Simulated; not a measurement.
A first try at a geometry optimisation of C₂H₂BrClOSi, SMILES O=C=C[SiH](Cl)Br, using the DFT code, driven from Python.

Run as a notebook:

**Cell 1**
```python
import dft as az
import numpy as np
```

**Cell 2**
```python
config = {
    "basis_set": "def2-SVP",
    "xc": "b3lyp",
    "vdw": "d4",
}

c2h2brclosi = (
    az.Crystal.molecule()
    .atom("O", [1.3291, -2.1467, 1.3611])
    .atom("C", [1.0722, -1.1238, 0.7364])
    .atom("C", [0.8146, -0.0403, 0.0515])
    .atom("Si", [-0.7775, 0.3774, -0.3287])
    .atom("Cl", [-0.7681, 0.8918, -2.3163])
    .atom("Br", [-1.4924, 2.12, 0.8728])
    .atom("H", [1.6789, 0.6094, -0.2414])
    .atom("H", [-1.7646, -0.7449, -0.1912])
)
```

**Cell 3**
```python
model = (
    c2h2brclosi.calculation()
    .basis(gaussian=config["basis_set"])
    .functional(config["xc"], dispersion=config["vdw"])  # exchange and correlation
    .hubbard("O", "p", u_eff=4.0)
)
symbols = [site.symbol for site in c2h2brclosi.cartesian_sites]
start = np.array([site.position_ang for site in c2h2brclosi.cartesian_sites], dtype=float)
def progress(event):
    if event["event"] == "relax_step":
        row = event["data"]
        print(f"step {row['step']:3d}  E = {row['lagrangian_ev']:.6f} eV  max force {row['allowed_force_max_ev_ang']:.4f} eV/A")
```

**Cell 4**
```python
report = model.relax(force_tolerance=0.005, max_steps=30).session().plan().execute(on_event=progress).report
end = np.array(report["positions_ang"])
```
Output:
```text
Traceback (most recent call last):
  File "<cell 4>", line 1, in <module>
    report = model.relax(force_tolerance=0.005, max_steps=30).session().plan().execute(on_event=progress).report
             ~~~~~~~~~~~~~~~~~~~~~~~~~~~~~~~~~~~~~~~~~~~~~~~~~~~~~~~~^^
  ...
dft.RefusalError: invalid value for `basis.gaussian`: such a run doesn't read hamiltonian.hubbard; remove what it names
```

What is wrong, and how is it mended?

The fault: a Hubbard U isn't read in a Gaussian basis. The cap on steps that the faulty run carried goes too. Mended:

```diff
--- before
+++ after
@@
     .functional(config["xc"], dispersion=config["vdw"])  # exchange and correlation
-    .hubbard("O", "p", u_eff=4.0)
 )
@@
 # %%
-report = model.relax(force_tolerance=0.005, max_steps=30).session().plan().execute(on_event=progress).report
+report = model.relax(force_tolerance=0.005).session().plan().execute(on_event=progress).report
 end = np.array(report["positions_ang"])
```

Notebook, run cell by cell (the value of a cell's last expression is shown):

(earlier cells as before)

**Cell 3**
```python
model = (
    c2h2brclosi.calculation()
    .basis(gaussian=config["basis_set"])
    .functional(config["xc"], dispersion=config["vdw"])  # exchange and correlation
)
symbols = [site.symbol for site in c2h2brclosi.cartesian_sites]
start = np.array([site.position_ang for site in c2h2brclosi.cartesian_sites], dtype=float)
def progress(event):
    if event["event"] == "relax_step":
        row = event["data"]
        print(f"step {row['step']:3d}  E = {row['lagrangian_ev']:.6f} eV  max force {row['allowed_force_max_ev_ang']:.4f} eV/A")
```

**Cell 4**
```python
report = model.relax(force_tolerance=0.005).session().plan().execute(on_event=progress).report
end = np.array(report["positions_ang"])
```
Output:
```text
step   1  E = -94585.695368 eV  max force 5.2399 eV/A
step   2  E = -94586.166879 eV  max force 1.9361 eV/A
step   3  E = -94586.184569 eV  max force 0.8822 eV/A
step   4  E = -94586.256431 eV  max force 0.3897 eV/A
step   5  E = -94586.261581 eV  max force 0.2013 eV/A
step   6  E = -94586.264406 eV  max force 0.0468 eV/A
step   7  E = -94586.265339 eV  max force 0.1059 eV/A
step   8  E = -94586.266142 eV  max force 0.1167 eV/A
step   9  E = -94586.266793 eV  max force 0.0990 eV/A
step  10  E = -94586.267146 eV  max force 0.0871 eV/A
step  11  E = -94586.267284 eV  max force 0.0471 eV/A
step  12  E = -94586.267414 eV  max force 0.0152 eV/A
step  13  E = -94586.267431 eV  max force 0.0021 eV/A
step  14  E = -94586.267436 eV  max force 0.0053 eV/A
step  15  E = -94586.267435 eV  max force 0.0030 eV/A
step  16  E = -94586.267438 eV  max force 0.0026 eV/A
```

**Cell 5**
```python
for key in ("converged", "free_energy_ev", "reference_energy_ev", "n_frozen", "n_occupied", "n_virtual"):
    print(f"{key:22s} {report[key]}")
```
Output:
```text
converged              True
free_energy_ev         -94586.26769335673
reference_energy_ev    -94585.83719271877
n_frozen               0
n_occupied             [44, 44]
n_virtual              [76, 76]
```

**Cell 6**
```python
print("bond        before    after (A)")
for i, j in [(0, 1), (1, 2), (2, 3), (2, 6), (3, 4), (3, 5), (3, 7)]:
    d0, d1 = (np.linalg.norm(xyz[i] - xyz[j]) for xyz in (start, end))
    print(f"{symbols[i]}{i}-{symbols[j]}{j}".ljust(10), f"{d0:8.4f} {d1:8.4f}")
```
Output:
```text
bond        before    after (A)
O0-C1        1.2258   1.1602
C1-C2        1.3074   1.3205
C2-Si3       1.6893   1.8393
C2-H6        1.1202   1.0945
Si3-Cl4      2.0531   2.0713
Si3-Br5      2.2341   2.2339
Si3-H7       1.5009   1.4796
```

**Cell 7**
```python
charges = report["charge_distribution"]
print("dipole moment", round(4.803205 * float(np.linalg.norm(charges["dipole_moment_e_ang"])), 3), "D")
print("Mulliken:", [(s, round(q, 3)) for s, q in zip(symbols, charges["mulliken_charges_e"])])
```
Output:
```text
dipole moment 1.008 D
Mulliken: [('O', -0.036), ('C', 0.19), ('C', -0.398), ('Si', 0.653), ('Cl', -0.223), ('Br', -0.228), ('H', 0.105), ('H', -0.063)]
```

Caveats:
- Total energies depend on the basis set; only differences at equal settings carry meaning.
- The end point is the stationary point reached from this start; no frequency run checks that it is a minimum, and the basis set is modest.
- Total less reference energy is the dispersion correction.
- b3lyp holds the VWN-RPA fit, as in Gaussian; the form of ORCA and Turbomole is b3lyp5.
- The whole script took 74 s on 1 thread of Intel(R) Xeon(R) 6975P-C (Granite Rapids) (shared host), peak memory 0.4 GiB.

(Lines on the test bed's own set-up are left out of the output.)
